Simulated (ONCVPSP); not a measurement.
# Pseudopotential generation for Ge: ONCV, PBE

Do these settings give a usable potential? It is generated, then checked for transferability, scattering, ghosts and hardness.

The numbers are computed with ONCVPSP 4.0.1.1 (patched build) (PBE, scalar-relativistic, spin-unpolarised reference atom).

### 1 The atom and the settings

The settings as typed:

```
element                 : germanium (Ge, Z = 32)
type                    : optimised norm-conserving Vanderbilt (ONCV)
frozen core             : [Ne]
valence charge          : 22
reference configuration : 3s2 3p6 3d10 4s2 4p1 (charge +1)
partial waves           : 3s+4s: rc 0.95 bohr, ncon 4, nbas 9, qcut 13.9 1/bohr, 2 projectors; 3p+4p: rc 0.90 bohr, ncon 4, nbas 7, qcut 12.7 1/bohr, 2 projectors; 3d: rc 1.30 bohr, ncon 4, nbas 8, qcut 11.5 1/bohr, 1 projector
local potential         : polynomial inside 0.55 bohr (lpopt 5, dvloc0 1 Ha)
core correction         : polynomial model core, fcfact 0.7
```

The outer shells as boxes (Hund's rule for the drawing; the calculation is spin-unpolarised):

```
[Ne] core
3s [↑↓]
3p [↑↓][↑↓][↑↓]
3d [↑↓][↑↓][↑↓][↑↓][↑↓]
4s [↑↓]
4p [↑ ][  ][  ]
```

The nodes and maxima of the atom's own shells, from an earlier all-electron run, set the scale for the radii.

All-electron outer shells of the reference configuration (PBE, scalar-relativistic, ld1.x):

| shell | level (eV) | outermost node (bohr) | outermost maximum (bohr) |
| --- | --- | --- | --- |
| 2s | -1380.83 | 0.06 | 0.18 |
| 2p | -1207.76 | – | 0.14 |
| 3s | -177.52 | 0.26 | 0.54 |
| 3p | -124.65 | 0.23 | 0.54 |
| 3d | -38.32 | – | 0.50 |
| 4s | -19.86 | 0.77 | 1.71 |
| 4p | -11.24 | 0.82 | 2.08 |

### 2 Generation

Contents of Ge.dat:

```
# ATOM AND REFERENCE CONFIGURATION
# atsym  z   nc   nv     iexc    psfile
  Ge 32.00    3    5        4      upf
#
#   n    l    f
    1    0    2.00
    2    0    2.00
    2    1    6.00
    3    0    2.00
    3    1    6.00
    3    2   10.00
    4    0    2.00
    4    1    1.00
#
# PSEUDOPOTENTIAL AND OPTIMIZATION
# lmax
    2
#
#   l,   rc,      ep,       ncon, nbas, qcut
    0    0.95    0.00    4    9   13.90
    1    0.90    0.00    4    7   12.70
    2    1.30    0.00    4    8   11.50
#
# LOCAL POTENTIAL
# lloc, lpopt,  rc(5),   dvloc0
    4    5    0.55    1.00
#
# VANDERBILT-KLEINMAN-BYLANDER PROJECTORs
# l, nproj, debl
    0    2    1.10
    1    2    3.60
    2    1    1.70
#
# MODEL CORE CHARGE
# icmod, fcfact, rcfact
    1    0.70    0.00
#
# LOG DERIVATIVE ANALYSIS
# epsh1, epsh2, depsh
   -8.00    5.00    0.04
#
# OUTPUT GRID
# rlmax, drl
    6.00    0.01
#
# TEST CONFIGURATIONS
# ncnf
    4
# nvcnf
#   n    l    f
    5
    3    0    2.00
    3    1    6.00
    3    2   10.00
    4    0    2.00
    4    1    2.00
#
    5
    3    0    2.00
    3    1    6.00
    3    2   10.00
    4    0    2.00
    4    1    0.00
#
    5
    3    0    2.00
    3    1    6.00
    3    2   10.00
    4    0    1.00
    4    1    0.00
#
    5
    3    0    2.00
    3    1    6.00
    3    2   10.00
    4    0    0.00
    4    1    4.00
#
```

The run is started by

```console
$ oncvpsp.x < Ge.dat > Ge.out
```

What the program wrote to Ge.out (without the consistency checks and plot data):

```text
ONCVPSP  (Optimized Norm-Conservinng Vanderbilt PSeudopotential)
scalar-relativistic version 4.0.1.1, modified

#   n    l    f        energy (Ha)
    1    0    2.00    -4.0315060E+02
    2    0    2.00    -5.0744657E+01
    2    1    6.00    -4.4384326E+01
    3    0    2.00    -6.5236233E+00
    3    1    6.00    -4.5806997E+00
    3    2   10.00    -1.4081896E+00
    4    0    2.00    -7.2980429E-01
    4    1    1.00    -4.1315242E-01

Reference configufation results
  iterations    26
  all-electron total energy (Ha)   -2.09855959D+03

Begin loop to  construct optimized pseudo wave functions
and semi-local pseudopoentials for all angular momenta

Calculating optimized projector #   1

 for l=   0

    Fraction of norm inside rc  0.910590
    Optimizing pswf for qcut=  13.88 a_B^-1,  ecut=  96.37 Ha
    Residual kinetic energy error=  1.07D-06 Ha

    Energy error per electron        Cutoff
         Ha          eV             Ha
         0.01000     0.27211       53.46
         0.00100     0.02721       67.85
         0.00010     0.00272       79.01
         0.00001     0.00027       87.67

Calculating optimized projector #   2

 for l=   0

    Fraction of norm inside rc  0.044988
    Optimizing pswf for qcut=  13.88 a_B^-1,  ecut=  96.37 Ha
    Residual kinetic energy error=  7.19D-07 Ha

    Energy error per electron        Cutoff
         Ha          eV             Ha
         0.01000     0.27211       41.16
         0.00100     0.02721       60.98
         0.00010     0.00272       75.02
         0.00001     0.00027       85.55

Calculating optimized projector #   1

 for l=   1

    Fraction of norm inside rc  0.846179
    Optimizing pswf for qcut=  12.70 a_B^-1,  ecut=  80.69 Ha
    Residual kinetic energy error=  4.44D-06 Ha

    Energy error per electron        Cutoff
         Ha          eV             Ha
         0.01000     0.27211       48.09
         0.00100     0.02721       60.06
         0.00010     0.00272       69.79
         0.00001     0.00027       77.81

Calculating optimized projector #   2

 for l=   1

    Fraction of norm inside rc  0.026609
    Optimizing pswf for qcut=  12.70 a_B^-1,  ecut=  80.69 Ha
    Residual kinetic energy error=  7.78D-07 Ha

    Energy error per electron        Cutoff
         Ha          eV             Ha
         0.01000     0.27211       33.57
         0.00100     0.02721       47.59
         0.00010     0.00272       59.27
         0.00001     0.00027       68.75

Calculating optimized projector #   1

 for l=   2

    Fraction of norm inside rc  0.914587
    Optimizing pswf for qcut=  11.49 a_B^-1,  ecut=  66.02 Ha
    Residual kinetic energy error=  4.98D-05 Ha

    Energy error per electron        Cutoff
         Ha          eV             Ha
         0.01000     0.27211       50.36
         0.00100     0.02721       57.76
         0.00010     0.00272       63.98
         0.00001     0.00027      135.20

Construct Vanderbilt / Kleinmman-Bylander projectors

B matrix Hermiticity error, ll=   0
   1   2    1.0886E-03

  Orthonormal projector coefficients  3.6563E+01  4.9018E+00

B matrix Hermiticity error, ll=   1
   1   2    5.7537E-04

  Orthonormal projector coefficients  1.7259E+01  2.3298E+00

Model core correction analysis
  based on d2Exc/dn_idn_j

d2excae - all-electron derivatives

   -4.647060D-02   -4.348297D-02   -3.457447D-02   -2.557924D-03
   -1.424097D-03
   -4.349588D-02   -4.223025D-02   -3.406214D-02   -2.609620D-03
   -1.439133D-03
   -3.466565D-02   -3.416206D-02   -3.260824D-02   -2.785200D-03
   -1.332981D-03
   -2.955565D-03   -3.163639D-03   -3.622160D-03   -1.459007D-03
   -4.869114D-04
   -1.630871D-03   -1.731937D-03   -1.801797D-03   -6.341072D-04
   -2.280293D-04

d2excps - pseudofunction derivatives with no core correction

   -5.117672D-02   -4.689284D-02   -3.446221D-02   -3.402516D-03
   -1.860365D-03
   -4.690638D-02   -4.497827D-02   -3.449493D-02   -3.193597D-03
   -1.771384D-03
   -3.455326D-02   -3.459474D-02   -3.335250D-02   -2.407412D-03
   -1.144118D-03
   -3.799840D-03   -3.747457D-03   -3.244482D-03   -1.406725D-03
   -4.713052D-04
   -2.067099D-03   -2.064085D-03   -1.612967D-03   -6.184920D-04
   -2.255690D-04

rms 2nd derivative error    1.509713E-03

Polynomial model core charge

d2excps - pseudofunction derivatives with core correction

   -4.351134D-02   -4.251864D-02   -3.406344D-02   -2.654595D-03
   -1.569667D-03
   -4.253143D-02   -4.182801D-02   -3.411135D-02   -2.767801D-03
   -1.564773D-03
   -3.415435D-02   -3.421111D-02   -3.340783D-02   -2.358581D-03
   -1.113939D-03
   -3.052050D-03   -3.321624D-03   -3.195649D-03   -1.334637D-03
   -4.434724D-04
   -1.776326D-03   -1.857453D-03   -1.582787D-03   -5.906591D-04
   -2.122585D-04

rms 2nd derivative error    7.090197E-04

Pseudoatom total energy -281.965858

Diagnostic tests using Vanderbilt-Kleinman-Bylander pseudopotentials
  1 or more projectors used as specified by nproj input data

   l    rcore       rmatch      e in        delta e   norm test  slope test

   0   0.9534557   0.9824047  -6.5236233   0.0000048   1.0002974   1.0002933
   0   0.9534557   0.9824047  -0.7298043   0.0000265   1.0001027   1.0000857

   1   0.9034803   0.9309119  -4.5806997  -0.0000124   1.0002655   1.0003056
   1   0.9034803   0.9309119  -0.4131524   0.0000226   1.0001707   1.0001347

   2   1.3013542   1.3408661  -1.4081896  -0.0000059   0.9999906   1.0000098

 Testing for bound ghosts
   n   l    E NL Schr. Eq   E Basis Diag.   E Cutoff

   1   0       -6.523618       -6.523610    385.02
   2   0       -0.729778       -0.467211    385.02

   2   1       -4.580712       -4.580566    273.31
   3   1       -0.413130        0.155970    273.31

   3   2       -1.408195       -1.408002    153.03

 Testing for highly-localized positive-energy ghosts
       l    <radius>/rc     E Basis Diag.   E Cutoff

       0        0.849198       24.560820    385.02  WARNING - GHOST(+)

Test configuration 0

   n   l     f        eae           eps        diff
   1   0  2.0000 -403.15060002
   2   0  2.0000  -50.74465659
   2   1  6.0000  -44.38432619
   3   0  2.0000   -6.52362329   -6.52361848    4.81D-06
   3   1  6.0000   -4.58069972   -4.58071216   -1.24D-05
   3   2 10.0000   -1.40818962   -1.40819550   -5.88D-06
   4   0  2.0000   -0.72980429   -0.72977780    2.65D-05
   4   1  1.0000   -0.41315242   -0.41312978    2.26D-05

    Total energies and differences
      AE_ref= -2.09855959D+03  AE_tst= -2.09855959D+03  dif=  0.00D+00
      PS_ref= -2.81965858D+02  PS_tst= -2.81965858D+02  dif= -2.73D-12
      PSP excitation error=  2.73D-12

Test configuration 1

   n   l     f        eae           eps        diff
   1   0  2.0000 -402.81570560
   2   0  2.0000  -50.41248757
   2   1  6.0000  -44.05181077
   3   0  2.0000   -6.19192659   -6.19154926    3.77D-04
   3   1  6.0000   -4.24897334   -4.24869147    2.82D-04
   3   2 10.0000   -1.07715362   -1.07697428    1.79D-04
   4   0  2.0000   -0.43112376   -0.43110498    1.88D-05
   4   1  2.0000   -0.14315416   -0.14314251    1.17D-05

    Total energies and differences
      AE_ref= -2.09855959D+03  AE_tst= -2.09883316D+03  dif= -2.74D-01
      PS_ref= -2.81965858D+02  PS_tst= -2.82239447D+02  dif= -2.74D-01
      PSP excitation error=  1.81D-05

Test configuration 2

   n   l     f        eae           eps        diff
   1   0  2.0000 -403.55957955
   2   0  2.0000  -51.14734444
   2   1  6.0000  -44.78776752
   3   0  2.0000   -6.92516083   -6.92615081   -9.90D-04
   3   1  6.0000   -4.98220147   -4.98301446   -8.13D-04
   3   2 10.0000   -1.80786425   -1.80837968   -5.15D-04
   4   0  2.0000   -1.07491036   -1.07490819    2.17D-06

    Total energies and differences
      AE_ref= -2.09855959D+03  AE_tst= -2.09799220D+03  dif=  5.67D-01
      PS_ref= -2.81965858D+02  PS_tst= -2.81398420D+02  dif=  5.67D-01
      PSP excitation error= -5.51D-05

Test configuration 3

   n   l     f        eae           eps        diff
   1   0  2.0000 -404.08879965
   2   0  2.0000  -51.66384468
   2   1  6.0000  -45.30535013
   3   0  2.0000   -7.44173834   -7.44563922   -3.90D-03
   3   1  6.0000   -5.49827965   -5.50151160   -3.23D-03
   3   2 10.0000   -2.31871468   -2.32106870   -2.35D-03
   4   0  1.0000   -1.48670540   -1.48694149   -2.36D-04

    Total energies and differences
      AE_ref= -2.09855959D+03  AE_tst= -2.09671363D+03  dif=  1.85D+00
      PS_ref= -2.81965858D+02  PS_tst= -2.80119611D+02  dif=  1.85D+00
      PSP excitation error= -2.95D-04

Test configuration 4

   n   l     f        eae           eps        diff
   1   0  2.0000 -402.94436209
   2   0  2.0000  -50.53585228
   2   1  6.0000  -44.17516320
   3   0  2.0000   -6.31937555   -6.32067776   -1.30D-03
   3   1  6.0000   -4.37602391   -4.37713131   -1.11D-03
   3   2 10.0000   -1.20052774   -1.20174488   -1.22D-03
   4   1  4.0000   -0.19132028   -0.19131313    7.15D-06

    Total energies and differences
      AE_ref= -2.09855959D+03  AE_tst= -2.09823798D+03  dif=  3.22D-01
      PS_ref= -2.81965858D+02  PS_tst= -2.81644183D+02  dif=  3.22D-01
      PSP excitation error= -6.56D-05
```

It took 2.9 s on 1 thread of AMD EPYC 9R45, shared host.

All-electron and pseudo partial waves u(r) = r·R(r), from the program's wave files:

| r (bohr) | 3s AE | 3s PS |
| --- | --- | --- |
| 0.065 | -0.0686 | 0.1644 |
| 0.130 | -0.7395 | 0.3415 |
| 0.195 | -0.5521 | 0.5371 |
| 0.260 | 0.0325 | 0.7457 |
| 0.325 | 0.6240 | 0.9510 |
| 0.390 | 1.0602 | 1.1303 |
| 0.455 | 1.3131 | 1.2619 |
| 0.520 | 1.4114 | 1.3312 |
| 0.585 | 1.3988 | 1.3342 |
| 0.650 | 1.3167 | 1.2786 |
| 0.715 | 1.1966 | 1.1795 |
| 0.780 | 1.0604 | 1.0550 |
| 0.845 | 0.9223 | 0.9212 |
| 0.910 | 0.7909 | 0.7906 |
| 0.975 | 0.6707 | 0.6705 |
| 1.040 | 0.5638 | 0.5636 |
| 1.105 | 0.4705 | 0.4704 |
| 1.170 | 0.3904 | 0.3903 |
| 1.235 | 0.3224 | 0.3223 |
| 1.300 | 0.2652 | 0.2651 |
| 1.365 | 0.2173 | 0.2172 |
| 1.430 | 0.1776 | 0.1775 |
| 1.495 | 0.1447 | 0.1447 |
| 1.560 | 0.1178 | 0.1177 |
| 1.625 | 0.0956 | 0.0955 |
| 1.690 | 0.0775 | 0.0774 |

Densities times 4π (e/bohr³); a dash where the program caps the true core:

| r (bohr) | pseudo valence | true core | model core |
| --- | --- | --- | --- |
| 0.065 | 18.26 | – | 1203 |
| 0.195 | 50.56 | 936.5 | 652.8 |
| 0.325 | 91.33 | 87.17 | 87.17 |
| 0.455 | 107.2 | 6.351 | 6.351 |
| 0.585 | 87.64 | 0.4324 | 0.4324 |
| 0.715 | 53.21 | 0.02912 | 0.02912 |
| 0.845 | 26.22 | 0.001964 | 0.001964 |
| 0.975 | 11.98 | 0.0001351 | 0.0001351 |
| 1.105 | 5.876 | 9.464e-06 | 9.464e-06 |
| 1.235 | 3.311 | 6.75e-07 | 6.75e-07 |
| 1.365 | 2.08 | 5.105e-08 | 5.105e-08 |
| 1.495 | 1.414 | 0 | 0 |
| 1.625 | 1.023 | 0 | 0 |

### 3 The configuration tests of the same run

Energies count from the reference configuration 3s2 3p6 3d10 4s2 4p1; the error is all-electron less pseudo.

```csv
valence configuration,charge,ΔE all-electron (eV),error AE − PS (meV)
3s2 3p6 3d10 4s2 4p2,0,-7.444,+0.5
3s2 3p6 3d10 4s2 4p0,+2,15.439,-1.5
3s2 3p6 3d10 4s1 4p0,+3,50.231,-8.0
3s2 3p6 3d10 4s0 4p4,0,8.751,-1.8
```

### 4 Scattering by logarithmic derivatives

Taken from the files of the generation run. The phase is arctan(r·R′/R) of the radial function R, unwrapped, with energies in Ha. A pole is an energy at which the radial function vanishes at the test radius. The pseudo phase is shifted by a multiple of π to meet the all-electron one at the reference energy. Levels narrower than the energy grid can be missing from the poles. The last column is the largest difference on the grid between −0.5 and +0.5 Ha.

| channel | radius (bohr) | reference (Ha) | poles AE | poles PS | window around the reference with phases within 0.05 rad (Ha) | largest difference near zero (rad) |
| --- | --- | --- | --- | --- | --- | --- |
| s | 0.96 | -0.73 | -4.84 | -4.84 | the whole range | 0.000 |
| p | 0.91 | -0.41 | -2.16 | -2.16 | the whole range | 0.000 |
| d | 1.32 | -1.41 | -0.93 | -0.92 | below 0.4 | 0.045 |

Phases (rad) along the scan:

| E (Ha) | d AE | d PS | p AE | p PS |
| --- | --- | --- | --- | --- |
| -7.96 | 1.326 | 1.327 | 0.637 | 0.637 |
| -7.24 | 1.310 | 1.310 | 0.297 | 0.297 |
| -6.52 | 1.290 | 1.291 | -0.226 | -0.226 |
| -5.80 | 1.264 | 1.266 | -0.748 | -0.748 |
| -5.08 | 1.230 | 1.232 | -1.087 | -1.087 |
| -4.36 | 1.181 | 1.185 | -1.287 | -1.287 |
| -3.64 | 1.102 | 1.109 | -1.413 | -1.413 |
| -2.92 | 0.942 | 0.954 | -1.501 | -1.501 |
| -2.20 | 0.398 | 0.423 | -1.568 | -1.568 |
| -1.48 | -1.147 | -1.146 | -1.622 | -1.622 |
| -0.76 | -1.640 | -1.631 | -1.669 | -1.669 |
| -0.04 | -1.847 | -1.819 | -1.713 | -1.713 |
| 0.68 | -2.043 | -1.974 | -1.756 | -1.756 |
| 1.40 | -2.344 | -2.169 | -1.801 | -1.801 |
| 2.12 | -2.921 | -2.488 | -1.850 | -1.850 |
| 2.84 | -3.673 | -3.032 | -1.907 | -1.907 |
| 3.56 | -4.121 | -3.651 | -1.974 | -1.974 |
| 4.28 | -4.340 | -4.047 | -2.060 | -2.060 |
| 5.00 | -4.463 | -4.262 | -2.174 | -2.175 |

### 5 Plane-wave cutoff and ghosts

Read off the output, the cutoffs (Ha) at which the residual kinetic energy of the hardest occupied pseudo-wave falls to 1 and 0.1 mHa per electron: 68 Ha and 79 Ha.

The program's own ghost test: no bound ghost flagged; GHOST(+) flagged for s at 668.3 eV.

Cutoff (Ha) at which the first wave of each channel reaches a given error (Ha per electron):

| error | s | p | d |
| --- | --- | --- | --- |
| 1.0e-02 | 53.5 | 48.1 | 50.4 |
| 3.2e-03 | 61.5 | 54.3 | 54.4 |
| 1.0e-03 | 67.9 | 60.1 | 57.8 |
| 3.2e-04 | 74.1 | 65.2 | 60.7 |
| 1.0e-04 | 79.0 | 69.8 | 64.0 |
| 3.2e-05 | 83.8 | 74.0 | 77.0 |
| 1.0e-05 | 87.7 | 77.8 | 135.2 |

### 6 Summary of results

| quantity | value |
| --- | --- |
| cutoffs for 1 and 0.1 mHa per electron, occupied waves | 68 Ha and 79 Ha |
| bound ghosts | none found |
| GHOST(+) flags | s at 668 eV |
| largest test error (AE − PS) | -8.0 meV, for 3s2 3p6 3d10 4s1 4p0 |
| largest phase difference near zero energy, channels read | 0.045 rad |
| rms error of d²Exc/dn², without and with the model core | 1.51 and 0.71 mHa |

What this shows: The worst unpolarised test, 3s2 3p6 3d10 4s1 4p0, is off by 8.0 meV on 50.2 eV; by total energies transferability rates as good. By its cutoff, 68 Ha for the looser tolerance, it is very hard. The program's ghost test flags no bound state. Near zero energy the largest phase difference among the channels read is 0.04 rad, in the d channel (at the energies tabulated). The program also flags highly localised states, GHOST(+) (s). These are tests on the free atom; a crystal test is still owed.
